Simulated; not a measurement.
# B6Cl: from a guess to a relaxed structure, part 2 of 2

Where does this trial cell of B6Cl go when cell and atoms are let free?

DFT PBE, scalar-relativistic, plane waves, PAW. The steps go on from the part before.

## (4) Relaxation on the finer mesh

The end of the coarse run is made exact in the group found at a tolerance of 0.06 Å and reduced to its primitive cell.

input.yaml

```yaml
crystal:
  lattice:
    - [4.2213152748, 0.0, 0.0]
    - [0.0, 4.2213152748, 0.0]
    - [0.0, 0.0, 4.2213152748]
  atoms:
    - { symbol: B, position: [0.1966977896, 0.5, 0.5] }
    - { symbol: B, position: [0.5, 0.1966977896, 0.5] }
    - { symbol: B, position: [0.8033022104, 0.5, 0.5] }
    - { symbol: B, position: [0.5, 0.8033022104, 0.5] }
    - { symbol: B, position: [0.5, 0.5, 0.1966977896] }
    - { symbol: B, position: [0.5, 0.5, 0.8033022104] }
    - { symbol: Cl, position: [0.0, 0.0, 0.0] }
basis:
  ecutwfc: 420
kpoints:
  mp_grid: { grid: [10, 10, 10] }
hamiltonian:
  xc: pbe
scf:
  occupations: { method: gaussian, width: 0.1 }
output:
  forces: true
  stress: true
  eigenvalues: true
relax:
  adjacent_minimum: "off"
  f_tol: 0.01
  max_steps: 80
  cell: { stress_tol: 0.05 }
```

Started as:

```console
> dft run input.yaml --threads 1 --pin off --max-ram 2048MiB --backend cpu --events-out ev --progress --plain --runs-dir out
```

The log of the run:

```text
Warning: RAYON_NUM_THREADS=1 ignored (pool sized by the plan → 1); use --threads N
Engine: dft, aarch64-unknown-linux-gnu
Pseudopotentials: kind: paw
Pseudopotential: B, paw, valence charge 3, recommended cutoff 420 eV (normal), B.paw
Pseudopotential: Cl, paw, valence charge 7, recommended cutoff 420 eV (normal), Cl.paw
Functional definition: PBE
  parameter kappa = 0.804
  parameter beta = 0.06672455060314922
  exchange = pbe_x(kappa = kappa, mu = beta*pi^2/3)
  correlation = pbe_c(beta = beta)
Crystal: 7 atoms, lattice volume = 75.222 Å³
Basis set: ecut = 420 eV, 1419 PW (Γ), exchange–correlation on 60×60×60 points (8 copies of the dense FFT grid, shifted against one another)
Bands: 20, of which v1, the nominal top of the filled ones, is band 13 counted from 1 (12 counted from 0)
Symmetry: 48 space group operations
Space group: Pm-3m (ITA 221), of the structure as read, at distance tolerance 4.2e-5 Å
k-points: 56 of 1000
Non-local potential: B, projectors of the file, l = 0: 2, l = 1: 2, l = 2: 1
Non-local potential: Cl, projectors of the file, l = 0: 2, l = 1: 2, l = 2: 2
PAW form: soft (Blöchl's): semilocal exchange-correlation on the pseudo side does not see the compensation charge
PAW one-centre angular grid: B, 110 points (default); XC on 64 Gauss nodes
PAW one-centre angular grid: Cl, 110 points (default); XC on 64 Gauss nodes
Initial density: superposition of atomic densities (neutral atoms: chi_scale 0, normalization atom), corrected by the library's trained network
Initial wavefunctions: pseudopotential atomic-orbital guess
Functional: x = pbe(κ = 0.804, μ = 0.2195149727645171), c = pbe(β = 0.06672455060314922)
SCF iter   1: F=—  HF=-2011.069575 eV  |F-HF|=—  |Δ(HF+E_count)|=         —  Δρ=2.94e-2  dr2=1.85e0  ethr=1.77e-3  ⟨swp⟩=6.2  Hψ=6190  notcnv=0  defer=14
preconditioner: auto → Kerker (q_TF=auto, 2.271 Å⁻¹)  [metal: Δε(μ)=0.004 eV  Ē_g=10.860 eV  σ=0.100 eV  W_gap=0.02  n_scr=18 (ndim 8)  ℏωp=21.4 eV  f_vac=0.000  D(μ)=5.21/eV (n_scr^D=56)]
SCF iter   2: F=—  HF=-2010.892021 eV  |F-HF|=—  |Δ(HF+E_count)|=   1.78e-1  Δρ=1.73e-2  dr2=6.74e-1  ethr=1.77e-3  ⟨swp⟩=1.2  Hψ=1585  notcnv=0  defer=22
SCF iter   3: F=—  HF=-2010.781769 eV  |F-HF|=—  |Δ(HF+E_count)|=   1.10e-1  Δρ=2.90e-3  dr2=1.91e-2  ethr=1.77e-3  ⟨swp⟩=2.1  Hψ=1263  notcnv=0  defer=22
SCF iter   4: F=—  HF=-2010.778056 eV  |F-HF|=—  |Δ(HF+E_count)|=   3.71e-3  Δρ=7.12e-4  dr2=5.64e-4  ethr=7.65e-5  ⟨swp⟩=1.7  Hψ=1755  notcnv=0  defer=98
SCF iter   5: F=—  HF=-2010.778048 eV  |F-HF|=—  |Δ(HF+E_count)|=   7.03e-6  Δρ=1.18e-4  dr2=1.01e-5  ethr=2.26e-6  ⟨swp⟩=2.2  Hψ=1532  notcnv=0  defer=98
SCF iter   6: F=—  HF=-2010.778061 eV  |F-HF|=—  |Δ(HF+E_count)|=   1.23e-5  Δρ=1.93e-5  dr2=4.67e-7  ethr=4.04e-8  ⟨swp⟩=2.0  Hψ=1637  notcnv=0  defer=98
SCF iter   7: F=-2010.778061 eV  HF=-2010.778061 eV  |F-HF|=3.99e-8  |Δ(HF+E_count)|=   5.98e-7  Δρ=4.88e-6  dr2=2.23e-8  ethr=4.00e-10  ⟨swp⟩=10.1  Hψ=5984  notcnv=0
SCF 1 converged in 7 iterations: F = -2010.778061 eV  dr2 = 2.23e-8
relax step   1: F+E_penalty+E_count = -2010.77806141 eV  Δ(F+E_penalty+E_count) = +0.000e0 eV  max|allowed force component| = 1.872e-1 eV/Å  Δτ_max = 0.0000 Å  P = +0.505 GPa  Ω = 75.222 Å³  (7 SCF iters, dr2 threshold 1.00e-7 eV, accepted)
Crystal: 7 atoms, lattice volume = 75.310 Å³
Initial density: handed on by an earlier stage of this run
Initial wavefunctions: those handed on with the density
iter 1 solved again at ethr=4.04e-6 eV; its pass at ethr=3.10e-3 eV (dr2=1.01e-3 eV) is discarded
SCF iter   1: F=—  HF=-2010.779581 eV  |F-HF|=—  |Δ(HF+E_count)|=         —  Δρ=7.07e-4  dr2=1.04e-3  ethr=4.04e-6  ⟨swp⟩=1.0  Hψ=5305  notcnv=0
preconditioner: auto → Kerker (q_TF=auto, 2.270 Å⁻¹)  [metal: Δε(μ)=0.021 eV  Ē_g=10.977 eV  σ=0.100 eV  W_gap=0.12  n_scr=18 (ndim 8)  ℏωp=21.4 eV  f_vac=0.000  D(μ)=5.39/eV (n_scr^D=56)]
SCF iter   2: F=—  HF=-2010.779436 eV  |F-HF|=—  |Δ(HF+E_count)|=   1.45e-4  Δρ=4.02e-4  dr2=3.76e-4  ethr=4.04e-6  ⟨swp⟩=1.0  Hψ=1120  notcnv=0
SCF iter   3: F=—  HF=-2010.779358 eV  |F-HF|=—  |Δ(HF+E_count)|=   7.75e-5  Δρ=5.70e-5  dr2=4.86e-6  ethr=1.50e-6  ⟨swp⟩=2.1  Hψ=1630  notcnv=0
iter 4 did not close the SCF: its close was put off for the readings that it lacked (scf_convergence_deferred on its scf_iter line)
SCF iter   4: F=-2010.779357 eV  HF=-2010.779357 eV  |F-HF|=8.05e-9  |Δ(HF+E_count)|=   9.72e-7  Δρ=1.18e-5  dr2=2.14e-7  ethr=1.94e-8  ⟨swp⟩=2.3  Hψ=1811  notcnv=0
iter 5 did not close the SCF: its close was put off for the readings that it lacked (scf_convergence_deferred on its scf_iter line)
SCF iter   5: F=-2010.779357 eV  HF=-2010.779357 eV  |F-HF|=1.45e-8  |Δ(HF+E_count)|=   5.88e-8  Δρ=3.49e-6  dr2=9.62e-9  ethr=8.58e-10  ⟨swp⟩=2.7  Hψ=1916  notcnv=0
SCF iter   6: F=-2010.779357 eV  HF=-2010.779357 eV  |F-HF|=5.04e-10  |Δ(HF+E_count)|=   1.77e-8  Δρ=5.80e-7  dr2=3.12e-10  ethr=3.85e-11  ⟨swp⟩=1.1  Hψ=3171  notcnv=0
SCF 2 converged in 6 iterations: F = -2010.779357 eV  dr2 = 3.12e-10
relax step   2: F+E_penalty+E_count = -2010.77935735 eV  Δ(F+E_penalty+E_count) = -1.296e-3 eV  max|allowed force component| = 9.507e-2 eV/Å  Δτ_max = 0.0014 Å  P = +0.318 GPa  Ω = 75.310 Å³  energy of the carried Pulay correction = -1.112e-4 eV  (6 SCF iters, dr2 threshold 7.00e-7 eV, accepted)
Crystal: 7 atoms, lattice volume = 75.492 Å³
iter 1 solved again at ethr=9.39e-6 eV; its pass at ethr=3.10e-3 eV (dr2=2.35e-3 eV) is discarded
SCF iter   1: F=—  HF=-2010.780180 eV  |F-HF|=—  |Δ(HF+E_count)|=         —  Δρ=1.00e-3  dr2=2.38e-3  ethr=9.39e-6  ⟨swp⟩=1.0  Hψ=5300  notcnv=0
preconditioner: auto → Kerker (q_TF=auto, 2.269 Å⁻¹)  [metal: Δε(μ)=0.009 eV  Ē_g=10.957 eV  σ=0.100 eV  W_gap=0.05  n_scr=18 (ndim 8)  ℏωp=21.4 eV  f_vac=0.000  D(μ)=5.44/eV (n_scr^D=56)]
SCF iter   2: F=—  HF=-2010.779875 eV  |F-HF|=—  |Δ(HF+E_count)|=   3.05e-4  Δρ=5.85e-4  dr2=8.97e-4  ethr=9.39e-6  ⟨swp⟩=1.0  Hψ=1120  notcnv=0
SCF iter   3: F=—  HF=-2010.779685 eV  |F-HF|=—  |Δ(HF+E_count)|=   1.90e-4  Δρ=8.96e-5  dr2=1.15e-5  ethr=3.59e-6  ⟨swp⟩=1.8  Hψ=1511  notcnv=0
SCF iter   4: F=—  HF=-2010.779691 eV  |F-HF|=—  |Δ(HF+E_count)|=   6.50e-6  Δρ=1.86e-5  dr2=3.78e-7  ethr=4.60e-8  ⟨swp⟩=2.1  Hψ=1774  notcnv=0
iter 5 did not close the SCF: its close was put off for the readings that it lacked (scf_convergence_deferred on its scf_iter line)
SCF iter   5: F=-2010.779692 eV  HF=-2010.779692 eV  |F-HF|=3.67e-8  |Δ(HF+E_count)|=   2.68e-7  Δρ=5.49e-6  dr2=2.56e-8  ethr=1.51e-9  ⟨swp⟩=2.5  Hψ=1841  notcnv=0
SCF iter   6: F=-2010.779692 eV  HF=-2010.779692 eV  |F-HF|=1.38e-9  |Δ(HF+E_count)|=   4.51e-8  Δρ=9.72e-7  dr2=8.68e-10  ethr=1.02e-10  ⟨swp⟩=1.4  Hψ=3263  notcnv=0
the search or the solves at the SCF's close seem to have found levels that the self-consistency loop had missed (the run counts 1). By its estimate they hold under 1e-12 electrons; where the run keeps them, the occupations were computed again with them
SCF 3 converged in 6 iterations: F = -2010.779692 eV  dr2 = 8.68e-10
relax step   3: F+E_penalty+E_count = -2010.77969156 eV  Δ(F+E_penalty+E_count) = -3.342e-4 eV  max|allowed force component| = 2.725e-3 eV/Å  Δτ_max = 0.0014 Å  P = -0.032 GPa  Ω = 75.492 Å³  energy of the carried Pulay correction = -3.401e-4 eV  (6 SCF iters, dr2 threshold 5.65e-7 eV, accepted)
Initial wavefunctions: pseudopotential atomic-orbital guess (no wavefunctions were taken with the density)
iter 1 solved again at ethr=2.82e-8 eV; its pass at ethr=3.10e-3 eV (dr2=7.04e-6 eV) is discarded
SCF iter   1: F=—  HF=-2010.780032 eV  |F-HF|=—  |Δ(HF+E_count)|=         —  Δρ=8.61e-6  dr2=6.74e-9  ethr=2.82e-8  ⟨swp⟩=3.0  Hψ=9424  notcnv=0
preconditioner: auto → Kerker (q_TF=auto, 2.269 Å⁻¹)  [metal: Δε(μ)=0.020 eV  Ē_g=10.954 eV  σ=0.100 eV  W_gap=0.11  n_scr=18 (ndim 8)  ℏωp=21.4 eV  f_vac=0.000  D(μ)=5.38/eV (n_scr^D=56)]
SCF iter   2: F=—  HF=-2010.780037 eV  |F-HF|=—  |Δ(HF+E_count)|=   5.51e-6  Δρ=4.69e-6  dr2=2.09e-9  ethr=2.70e-11  ⟨swp⟩=2.1  Hψ=1848  notcnv=0
iter 3 did not close the SCF: its close was put off for the readings that it lacked (scf_convergence_deferred on its scf_iter line)
SCF iter   3: F=-2010.780037 eV  HF=-2010.780037 eV  |F-HF|=8.75e-11  |Δ(HF+E_count)|=   1.31e-8  Δρ=2.73e-7  dr2=6.35e-11  ethr=8.37e-12  ⟨swp⟩=2.1  Hψ=1777  notcnv=0
iter 4 did not close the SCF: its close was put off for the readings that it lacked (scf_convergence_deferred on its scf_iter line)
SCF iter   4: F=-2010.780037 eV  HF=-2010.780037 eV  |F-HF|=1.55e-11  |Δ(HF+E_count)|=  9.39e-11  Δρ=1.03e-7  dr2=1.17e-11  ethr=1.00e-12  ⟨swp⟩=1.5  Hψ=1294  notcnv=0
iter 5 did not close the SCF: its close was put off for the readings that it lacked (scf_convergence_deferred on its scf_iter line)
SCF iter   5: F=-2010.780037 eV  HF=-2010.780037 eV  |F-HF|=0.00e0  |Δ(HF+E_count)|=  1.77e-11  Δρ=2.85e-8  dr2=3.03e-13  ethr=1.00e-12  ⟨swp⟩=1.0  Hψ=1120  notcnv=0
iter 6 did not close the SCF: its close was put off for the readings that it lacked (scf_convergence_deferred on its scf_iter line)
SCF iter   6: F=-2010.780037 eV  HF=-2010.780037 eV  |F-HF|=0.00e0  |Δ(HF+E_count)|=    0.00e0  Δρ=5.58e-9  dr2=1.10e-14  ethr=1.00e-12  ⟨swp⟩=1.0  Hψ=1120  notcnv=0
SCF iter   7: F=-2010.780037 eV  HF=-2010.780037 eV  |F-HF|=9.09e-13  |Δ(HF+E_count)|=  9.09e-13  Δρ=6.68e-10  dr2=5.67e-16  ethr=1.00e-12  ⟨swp⟩=1.7  Hψ=2832  notcnv=0
SCF 4 converged in 7 iterations: F = -2010.780037 eV  dr2 = 5.67e-16
relax step   4: F+E_penalty+E_count = -2010.78003730 eV  Δ(F+E_penalty+E_count) = -3.457e-4 eV  max|allowed force component| = 2.557e-3 eV/Å  Δτ_max = 0.0000 Å  P = -0.029 GPa  Ω = 75.492 Å³  stress off target by 2.92e-2 GPa  SCF on the basis re-selected at this cell (its energy is not comparable with the rows above)  (7 SCF iters)
basis re-selected at this cell: Δ(F+E_penalty+E_count) = -3.457e-4 eV, ΔP = +0.003 GPa vs the last step (what re-selecting the basis moved, of the pressure what is left beyond the Pulay correction that the steps carried, after the strain that the cell walked since its last selection, with what the two solves' SCF thresholds leave and, on support functions, any second-order correction that the steps lacked; it is no measure of the basis error at this ecutwfc). This SCF's stress stands 2.92e-2 GPa from its target on what of the cell is left free (relax.cell.stress_tol is 5.00e-2 GPa) and its largest allowed force component is 2.56e-3 eV/Å (relax.f_tol is 1.00e-2 eV/Å): within both
SCF converged after 7 iterations
Free energy (F): -2010.780037 eV
Harris-Foulkes:  -2010.780037 eV  (|F-HF|=9.09e-13)
Internal energy: -2010.753160 eV  (E = F + TS)
E sigma→0 (E₀):  -2010.766599 eV
Entropy (-TS):   -0.026877 eV (-3.840 meV/atom)
Fermi energy:    4.920709 eV
--- Per-component energies (eV) ---
  E_band       = -2.349046
  E_kinetic    = 440.343297
  E_local      = -415.504773  (includes V_loc(G=0)·N_el)
  E_nonlocal   = 102.752718
  E_hartree    = 112.922593
  E_xc         = -294.389809
  E_vxc        = -343.374314  (∫ρ·V_xc dr)
  E_paw        = -1130.415516  (= ΣΔE_a)
  E_vpaw       = -12.411236  (= ΣTr[D̂ρ^β])
  E_aug_tail   = 0.000077  (compensation charges beyond the density's cutoff)
  E_ewald      = -826.461747
  E_smearing   = -0.026877  (= −TS)
  E_closure    = -0.000000  (closes the sum)
  Σ components = -2010.780037   (vs F -2010.780037, Δ=0.00e0)
--- Forces (eV/Å), atoms counted from 1 ---
  atom   1  B     -0.00255737     0.00000000    -0.00000000
  atom   2  B      0.00000000    -0.00255737     0.00000000
  atom   3  B      0.00255737    -0.00000000     0.00000000
  atom   4  B     -0.00000000     0.00255737    -0.00000000
  atom   5  B      0.00000000     0.00000000    -0.00255737
  atom   6  B     -0.00000000    -0.00000000     0.00255737
  atom   7  Cl    -0.00000000     0.00000000    -0.00000000
  max |Σ_I F_I| component: 4.92e-18 eV/Å
--- Stress (GPa, compression-positive) ---
       -0.029170       0.000000      -0.000000
        0.000000      -0.029170       0.000000
       -0.000000       0.000000      -0.029170
  P = ⅓ Tr σ = -0.0292 GPa (-0.292 kbar)
--- Band table (eV; the first three rows and the last of 56) ---
  k-point 0: bands = ["-9.7625", "-7.6641", "-0.9162", "-0.9162", "-0.9162", "0.0836", "0.7048", "0.7048", "3.4132", "3.4132", "3.4132", "5.9172", "5.9172", "5.9172", "8.7652", "8.7652", "8.7652", "13.5817", "13.5817", "14.2789"]
  k-point 1: bands = ["-9.7325", "-7.6848", "-1.2634", "-0.8637", "-0.8637", "0.0469", "0.7217", "1.1180", "3.3126", "3.3126", "3.4863", "5.7338", "5.7338", "5.9298", "8.5892", "9.0586", "9.0586", "13.6285", "13.8855", "14.0524"]
  k-point 2: bands = ["-9.6490", "-7.7457", "-1.8092", "-0.7122", "-0.7122", "-0.1318", "0.7672", "1.9538", "3.0082", "3.0082", "3.6632", "5.4322", "5.4322", "5.9635", "8.1895", "9.6268", "9.6268", "13.3477", "14.0654", "14.2741"]
  k-point 55: bands = ["-9.1561", "-7.4289", "-2.3081", "-2.3081", "-2.3081", "0.3790", "0.3790", "0.3790", "4.4981", "4.4981", "4.4981", "5.2105", "5.2105", "5.2105", "12.2132", "13.4036", "13.4036", "13.4036", "14.1956", "14.1956"]
--- Relaxed structure (3 steps of the walk, 3 accepted, 1 SCFs on fresh bases) ---
  F+E_penalty+E_count = -2010.78003730 eV   max|allowed force component| = 2.557e-3 eV/Å   (the final SCF, on the basis selected at the relaxed cell)
  cell:  # Å, volume = 75.4923 Å³
    - [4.226370402166447, -9.30866139787164e-34, 5.456801509097168e-34]
    - [-9.30866139787164e-34, 4.226370402166447, -2.0061770254033706e-36]
    - [5.135813185032629e-34, -2.0061770254033706e-36, 4.226370402166447]
  atoms:
    - { symbol: B, position: [0.19604323632905246, 0.5, 0.5] }
    - { symbol: B, position: [0.5, 0.19604323632905246, 0.5] }
    - { symbol: B, position: [0.8039567636709474, 0.5, 0.5] }
    - { symbol: B, position: [0.5, 0.8039567636709474, 0.5] }
    - { symbol: B, position: [0.5, 0.5, 0.19604323632905246] }
    - { symbol: B, position: [0.5, 0.5, 0.8039567636709474] }
    - { symbol: Cl, position: [-3.6691413589837303e-20, 2.935313087187044e-20, 1.467656543593508e-20] }
```

Wall time 21 s (1 thread of Arm Neoverse V1, shared host); peak memory 0.36 GiB.

The steps of the relaxation:

| step | E - E(step 1) (eV/cell) | largest force component (eV/Å) | pressure (GPa) | volume (Å³) |
| --- | --- | --- | --- | --- |
| 1 | 0.0000 | 0.1872 | 0.51 | 75.22 |
| 2 | -0.0013 | 0.0951 | 0.32 | 75.31 |
| 3 | -0.0016 | 0.0027 | -0.03 | 75.49 |
| 4 | -0.0020 | 0.0026 | -0.03 | 75.49 |

Step 1 is the start. Step 4 repeats the geometry before it on a plane-wave basis chosen anew for that cell, so its energy need not be comparable with the rows above.

|  | before | after | change |
| --- | --- | --- | --- |
| a (Å) | 4.221 | 4.226 | +0.1 % |
| b (Å) | 4.221 | 4.226 | +0.1 % |
| c (Å) | 4.221 | 4.226 | +0.1 % |
| volume (Å³/atom) | 10.75 | 10.78 | +0.4 % |
| shortest distance (Å) | 1.661 | 1.657 | -0.2 % |
| space group (0.01 Å) | Pm-3m | Pm-3m | same |

Forces and stress were held to the start's 48 operations: a distortion of lower symmetry was not tested.

## (5) Variant: mp_grid.shift [0.5, 0.5, 0.5], eigensolver.kind davidson

input.yaml

```yaml
crystal:
  lattice:
    - [4.2263704022, 0.0, 0.0]
    - [0.0, 4.2263704022, 0.0]
    - [0.0, 0.0, 4.2263704022]
  atoms:
    - { symbol: B, position: [0.1960432363, 0.5, 0.5] }
    - { symbol: B, position: [0.5, 0.1960432363, 0.5] }
    - { symbol: B, position: [0.8039567637, 0.5, 0.5] }
    - { symbol: B, position: [0.5, 0.8039567637, 0.5] }
    - { symbol: B, position: [0.5, 0.5, 0.1960432363] }
    - { symbol: B, position: [0.5, 0.5, 0.8039567637] }
    - { symbol: Cl, position: [0.0, 0.0, 0.0] }
basis:
  ecutwfc: 420
kpoints:
  mp_grid: { grid: [10, 10, 10], shift: [0.5, 0.5, 0.5] }
hamiltonian:
  xc: pbe
scf:
  occupations: { method: gaussian, width: 0.1 }
  eigensolver: { kind: davidson }
output:
  forces: true
  eigenvalues: true
  stress: true
```

Started as:

```console
> dft run input.yaml --threads 1 --pin off --max-ram 2048MiB --backend cpu --events-out ev --progress --plain --runs-dir out
```

The log of the run:

```text
Warning: RAYON_NUM_THREADS=1 ignored (pool sized by the plan → 1); use --threads N
[... 9 set-up lines as earlier in the session ...]
Crystal: 7 atoms, lattice volume = 75.492 Å³
Basis set: ecut = 420 eV, 1419 PW (Γ), exchange–correlation on 60×60×60 points (8 copies of the dense FFT grid, shifted against one another)
Bands: 20, of which v1, the nominal top of the filled ones, is band 13 counted from 1 (12 counted from 0)
[... 2 set-up lines as earlier in the session ...]
k-points: 35 of 1000
[... 8 set-up lines as earlier in the session ...]
SCF iter   1: F=—  HF=-2011.081452 eV  |F-HF|=—  |Δ(HF+E_count)|=         —  Δρ=2.92e-2  dr2=1.83e0  ethr=1.77e-3  ⟨swp⟩=10.3  Hψ=3644  notcnv=0
preconditioner: auto → Kerker (q_TF=auto, 2.269 Å⁻¹)  [metal: Δε(μ)=0.055 eV  Ē_g=10.814 eV  σ=0.100 eV  W_gap=0.30  n_scr=18 (ndim 8)  ℏωp=21.4 eV  f_vac=0.000  D(μ)=3.68/eV (n_scr^D=26)]
SCF iter   2: F=—  HF=-2010.897764 eV  |F-HF|=—  |Δ(HF+E_count)|=   1.84e-1  Δρ=1.72e-2  dr2=6.72e-1  ethr=1.77e-3  ⟨swp⟩=2.1  Hψ=1281  notcnv=0  defer=1
iter 3 solved again at ethr=5.08e-5 eV; its pass at ethr=1.77e-3 eV (dr2=1.27e-2 eV) is discarded
SCF iter   3: F=—  HF=-2010.785905 eV  |F-HF|=—  |Δ(HF+E_count)|=   1.12e-1  Δρ=2.64e-3  dr2=1.29e-2  ethr=5.08e-5  ⟨swp⟩=2.5  Hψ=2772  notcnv=0  defer=2
SCF iter   4: F=—  HF=-2010.783287 eV  |F-HF|=—  |Δ(HF+E_count)|=   2.62e-3  Δρ=5.54e-4  dr2=3.01e-4  ethr=5.08e-5  ⟨swp⟩=2.5  Hψ=1194  notcnv=0  defer=3
SCF iter   5: F=—  HF=-2010.783362 eV  |F-HF|=—  |Δ(HF+E_count)|=   7.51e-5  Δρ=1.48e-4  dr2=1.26e-5  ethr=1.20e-6  ⟨swp⟩=3.1  Hψ=1549  notcnv=0  defer=1
SCF iter   6: F=—  HF=-2010.783375 eV  |F-HF|=—  |Δ(HF+E_count)|=   1.32e-5  Δρ=2.21e-5  dr2=7.65e-7  ethr=5.04e-8  ⟨swp⟩=3.0  Hψ=1390  notcnv=0  defer=1
SCF iter   7: F=-2010.783376 eV  HF=-2010.783376 eV  |F-HF|=8.47e-8  |Δ(HF+E_count)|=   5.24e-7  Δρ=7.44e-6  dr2=6.06e-8  ethr=3.06e-9  ⟨swp⟩=3.0  Hψ=1298  notcnv=0  defer=1
the search or the solves at the SCF's close seem to have found levels that the self-consistency loop had missed (the run counts 2). By its estimate they hold under 1e-12 electrons; where the run keeps them, the occupations were computed again with them
SCF 1 converged in 7 iterations: F = -2010.783376 eV  dr2 = 6.06e-8
  Residual-converged pass: ⟨swp⟩=3.2  Hψ=1514  notcnv=0  max |occ|·‖R‖ = 6.6e-6 eV (tolerance 6.7e-6 eV)  dr2=5.95e-8  dr2_onsite=1.57e-10  max |Δocc| = 1.6e-9
SCF converged after 7 iterations
Free energy (F): -2010.783376 eV
Harris-Foulkes:  -2010.783376 eV  (|F-HF|=8.47e-8)
Internal energy: -2010.757370 eV  (E = F + TS)
E sigma→0 (E₀):  -2010.770373 eV
Entropy (-TS):   -0.026006 eV (-3.715 meV/atom)
Fermi energy:    4.920883 eV
--- Per-component energies (eV) ---
  E_band       = -2.363043
  E_kinetic    = 440.324794
  E_local      = -415.485788  (includes V_loc(G=0)·N_el)
  E_nonlocal   = 102.750533
  E_hartree    = 112.914108
  E_xc         = -294.386691
  E_vxc        = -343.370327  (∫ρ·V_xc dr)
  E_paw        = -1130.412655  (= ΣΔE_a)
  E_vpaw       = -12.408221  (= ΣTr[D̂ρ^β])
  E_aug_tail   = 0.000077  (compensation charges beyond the density's cutoff)
  E_ewald      = -826.461747
  E_smearing   = -0.026006  (= −TS)
  E_closure    = -0.000000  (closes the sum)
  Σ components = -2010.783376   (vs F -2010.783376, Δ=0.00e0)
--- Forces (eV/Å), atoms counted from 1 ---
  atom   1  B      0.00738393    -0.00000000     0.00000000
  atom   2  B      0.00000000     0.00738393     0.00000000
  atom   3  B     -0.00738393     0.00000000     0.00000000
  atom   4  B     -0.00000000    -0.00738393     0.00000000
  atom   5  B      0.00000000     0.00000000     0.00738393
  atom   6  B      0.00000000     0.00000000    -0.00738393
  atom   7  Cl    -0.00000000     0.00000000    -0.00000000
  max |Σ_I F_I| component: 8.67e-18 eV/Å
--- Stress (GPa, compression-positive) ---
       -0.055374      -0.000000       0.000000
       -0.000000      -0.055374       0.000000
       -0.000000       0.000000      -0.055374
  P = ⅓ Tr σ = -0.0554 GPa (-0.554 kbar)
--- Band table (eV; the first three rows and the last of 35) ---
  k-point 0: bands = ["-9.7440", "-7.6781", "-1.0364", "-1.0364", "-0.9216", "0.1076", "0.8746", "0.8746", "3.3789", "3.3789", "3.3801", "5.7613", "5.7613", "5.9324", "8.8187", "8.9085", "8.9085", "13.7207", "13.7207", "14.0363"]
  k-point 1: bands = ["-9.6869", "-7.7157", "-1.5491", "-0.9361", "-0.8754", "0.0755", "0.9098", "1.5397", "3.1628", "3.2073", "3.5110", "5.4630", "5.5022", "5.9321", "8.5458", "9.3524", "9.3991", "13.5842", "14.0256", "14.0978"]
  k-point 2: bands = ["-9.5859", "-7.7874", "-2.0589", "-0.8146", "-0.7508", "0.0045", "0.9705", "2.4014", "2.7558", "2.8600", "3.7095", "5.1940", "5.2780", "5.9255", "8.1148", "9.8884", "9.9524", "13.1979", "14.2242", "14.3763"]
  k-point 34: bands = ["-9.1691", "-7.4458", "-2.3543", "-2.3040", "-2.3040", "0.4579", "0.4579", "0.5996", "4.3624", "4.4207", "4.4207", "5.0991", "5.1968", "5.1968", "12.3435", "12.8136", "13.1418", "13.1418", "14.2713", "14.2713"]
```

It took 4.7 s on 1 thread of Arm Neoverse V1, shared host; peak memory 0.31 GiB.

| run | ending | energy change | pressure (GPa) | gap (eV) | force (eV/Å) | cycles | time |
| --- | --- | --- | --- | --- | --- | --- | --- |
| step 4 | converged | 0 | 0.0 | 0.00 | 0.00 | - | 21 s |
| variant | converged | -0.5 meV/atom | -0.1 | 0.00 | 0.01 | 7 | 4.7 s |

Changing the k-point mesh and solver hardly moves the energy: -0.5 meV/atom.

## (6) What came out

This closing draws on all 2 parts. Changes of volume or cell count from the first structure of part 1.

| quantity | value |
| --- | --- |
| symmetry at the end (tolerance 0.05 Å) | space group Pm-3m (No. 221) |
| conventional cell | a = 4.226 Å, b = 4.226 Å, c = 4.226 Å, α = 90.00°, β = 90.00°, γ = 90.00° |
| volume | 10.78 Å³/atom |
| energy over the elements (uncorrected; H, N, O, F and Cl as molecules) | +0.59 eV/atom |
| gap on the mesh | none (metal) |

In words: The space group Pm-3m (No. 221) is kept, and the volume per atom shrinks by 1.4 % from the first guess. The formation energy is positive, so the separate elements lie lower. No finished test with a distortion of lower symmetry is shown, so the end may be a saddle point. Spin polarisation is off in the runs that give these values; a magnetic solution could lie lower.
